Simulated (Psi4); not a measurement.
# SnH2Cl2 (SMILES [Cl][SnH2][Cl]): B2PLYP/def2-SVPD (core potential, density fitting for correlation)

What is the energy change on altering one bond length of SnH2Cl2 at B2PLYP/def2-SVPD (core potential, density fitting for correlation)? 

The results are computed with Psi4 1.11.

## Step 1: The system as given

SnH2Cl2 has 5 atoms, charge 0, and is taken as a singlet. SMILES: `[Cl][SnH2][Cl]`. Geometry: relaxed at PBE0-D4/def2-TZVP.

Bond lengths: Cl1–Sn2 2.316 Å, Sn2–Cl3 2.316 Å, Sn2–H4 1.695 Å, Sn2–H5 1.695 Å. Angles: Cl1–Sn2–Cl3 106.5°, Cl1–Sn2–H4 107.8°, Cl1–Sn2–H5 107.8°, Cl3–Sn2–H4 107.8°, Cl3–Sn2–H5 107.8°, H4–Sn2–H5 118.6°.

## Step 2: A single-point energy at B2PLYP/def2-SVPD (core potential, density fitting for correlation)

The input, calc.in:

```
memory 2200 mb

molecule {
  0 1
  Cl    -1.795300    -0.326200     1.206500
  Sn     0.192400    -0.102900     0.038600
  Cl    -0.250400     1.295500    -1.753900
  H      0.602200    -1.626300    -0.582100
  H      1.301000     0.686300     1.049400
  symmetry c1
}

set globals {
  basis                def2-SVPD
  puream               true
  e_convergence        1e-09
  d_convergence        1e-08
  scf_type             pk
  dft_radial_points    99
  dft_spherical_points 590
  num_frozen_docc      14
}

e, wfn = energy('b2plyp', return_wfn=True)
```

Command:

```
$ psi4 calc.in calc.out -n 1
```

calc.out:

```text
[...]
    !!!  WARNING: ECP capability is in beta. Please check occupations closely.  !!!
[...]
  Running in c1 symmetry.
[...]
  Nuclear repulsion =  237.041522240699976
[...]
  Multiplicity = 1
[...]
  Nalpha       = 29
  Nbeta        = 29
[...]
    Number of basis functions: 102
[...]
   @RKS iter   1: -1134.89356736325749   -1.06779e+00   4.16073e-03 DIIS/ADIIS
[...]
   @RKS iter  10: -1134.99259032927330   -1.27329e-11   8.57533e-09 DIIS
[...]
    Orbital Energies [Eh]
    ---------------------
    Doubly Occupied:
       1A   -102.889355     2A   -102.889338     3A     -9.920049
       4A     -9.920045     5A     -7.565157     6A     -7.565146
       7A     -7.560404     8A     -7.560395     9A     -7.560238
      10A     -7.560234    11A     -5.486724    12A     -3.767350
      13A     -3.765317    14A     -3.761207    15A     -1.224290
      16A     -1.220809    17A     -1.215674    18A     -1.212861
      19A     -1.212619    20A     -0.936070    21A     -0.917753
      22A     -0.609053    23A     -0.449820    24A     -0.442787
      25A     -0.441419    26A     -0.389776    27A     -0.389174
      28A     -0.381472    29A     -0.373665
[...]
  @RKS Final Energy: -1134.99259032927330
   => Energetics <=
    Nuclear Repulsion Energy =            237.0415222406999760
    One-Electron Energy =               -2120.1166943781981900
    Two-Electron Energy =                 784.0640112448180616
    DFT Exchange-Correlation Energy =     -35.9814294365933449
    Empirical Dispersion Energy =           0.0000000000000000
    VV10 Nonlocal Energy =                  0.0000000000000000
    Total Energy =                      -1134.9925903292732983
[...]
 Multipole Moments:
 ------------------------------------------------------------------------------------
     Multipole            Electronic (a.u.)      Nuclear  (a.u.)        Total (a.u.)
 ------------------------------------------------------------------------------------
 L = 1.  Multiply by 2.5417464519 to convert [e a0] to [Debye]
 Dipole X            :         28.4968204          -27.5310149            0.9658055
 Dipole Y            :        -13.7774941           13.3106074           -0.4668868
 Dipole Z            :          7.3233894           -7.0751724            0.2482170
 Magnitude           :                                                    1.1010791
[...]
```

Wall time 11 s (1 thread of AMD EPYC 7R43 (Zen 3), shared host); peak memory 1.1 GiB.

## Step 3: The distorted shape, same level

The input, job.py:

```python
import psi4

psi4.set_memory('2200 MB')
psi4.set_num_threads(1)
psi4.set_output_file('run.log', False)

mol = psi4.geometry("""
0 1
Cl    -3.14160165    -1.40918011     3.29612078
Sn     0.61460697    -0.98720427     1.08910964
Cl    -0.47318742     2.44814019    -3.31439065
H      1.38901673    -3.86601304    -0.08384337
H      2.70955735     0.50416759     2.99924480
units bohr
symmetry c1
""")

psi4.set_options({
    'basis': 'def2-SVPD',
    'reference': 'rks',
    'puream': True,
    'e_convergence': 1e-09,
    'd_convergence': 1e-08,
    'scf_type': 'pk',
    'dft_radial_points': 99,
    'dft_spherical_points': 590,
    'num_frozen_docc': 14,
})

e, wfn = psi4.energy('b2plyp', return_wfn=True)
print(f'b2plyp energy: {e:.10f} Eh')
```

Command:

```
$ python job.py
```

run.log:

```text
[...]
    !!!  WARNING: ECP capability is in beta. Please check occupations closely.  !!!
[...]
  Running in c1 symmetry.
[...]
  Nuclear repulsion =  210.901318112137432
[...]
  Multiplicity = 1
[...]
  Nalpha       = 29
  Nbeta        = 29
[...]
    Number of basis functions: 102
[...]
   @RKS iter   1: -1134.86785670504855   -1.26536e+00   3.68781e-03 ADIIS/DIIS
[...]
   @RKS iter  11: -1134.94350193351738   -1.70530e-11   8.10721e-09 DIIS
[...]
    Orbital Energies [Eh]
    ---------------------
    Doubly Occupied:
       1A   -102.915057     2A   -102.850203     3A     -9.945317
       4A     -9.876602     5A     -7.590553     6A     -7.585686
       7A     -7.585268     8A     -7.522074     9A     -7.517072
      10A     -7.517033    11A     -5.518218    12A     -3.798634
      13A     -3.796291    14A     -3.791908    15A     -1.252023
      16A     -1.248124    17A     -1.245670    18A     -1.242364
      19A     -1.242263    20A     -0.949788    21A     -0.855350
      22A     -0.626622    23A     -0.465001    24A     -0.456379
      25A     -0.420378    26A     -0.402358    27A     -0.357796
      28A     -0.337460    29A     -0.337426
[...]
  @RKS Final Energy: -1134.94350193351738
   => Energetics <=
    Nuclear Repulsion Energy =            210.9013181121374316
    One-Electron Energy =               -2067.6505407843073954
    Two-Electron Energy =                 757.7364799796855550
    DFT Exchange-Correlation Energy =     -35.9307592410330514
    Empirical Dispersion Energy =           0.0000000000000000
    VV10 Nonlocal Energy =                  0.0000000000000000
    Total Energy =                      -1134.9435019335173820
[...]
 Multipole Moments:
 ------------------------------------------------------------------------------------
     Multipole            Electronic (a.u.)      Nuclear  (a.u.)        Total (a.u.)
 ------------------------------------------------------------------------------------
 L = 1.  Multiply by 2.5417464519 to convert [e a0] to [Debye]
 Dipole X            :         30.2630293          -29.1447304            1.1182989
 Dipole Y            :        -19.6823559           18.4068413           -1.2755146
 Dipole Z            :         14.9367010          -13.6076369            1.3290640
 Magnitude           :                                                    2.1549805
[...]
```

Standard output:

```text
b2plyp energy: -1135.0824212206 Eh
```

It took 11 s on 1 thread of AMD EPYC 7R43 (Zen 3), shared host; peak memory 1.1 GiB.

## Step 4: What came out

At B2PLYP/def2-SVPD (core potential, density fitting for correlation), 14 core orbitals frozen:

```
                                                           quantity           value
                                          first shape: total energy  -1135.12877 Eh
                     first shape: HOMO energy (SCF part's orbitals)       -10.17 eV
                     first shape: LUMO energy (SCF part's orbitals)        -0.36 eV
                   first shape: HOMO–LUMO gap (SCF part's orbitals)         9.81 eV
                                      distorted shape: total energy  -1135.08242 Eh
                 distorted shape: HOMO energy (SCF part's orbitals)        -9.18 eV
                 distorted shape: LUMO energy (SCF part's orbitals)        -2.69 eV
               distorted shape: HOMO–LUMO gap (SCF part's orbitals)         6.49 eV
energy change with the Sn2–Cl3 bond stretched from 2.316 to 3.011 Å        1.261 eV
```

With the Sn2–Cl3 bond stretched from 2.316 to 3.011 Å the energy rises by 1.26 eV (122 kJ/mol). The first shape isn't relaxed at this level, so the change isn't measured from a minimum.
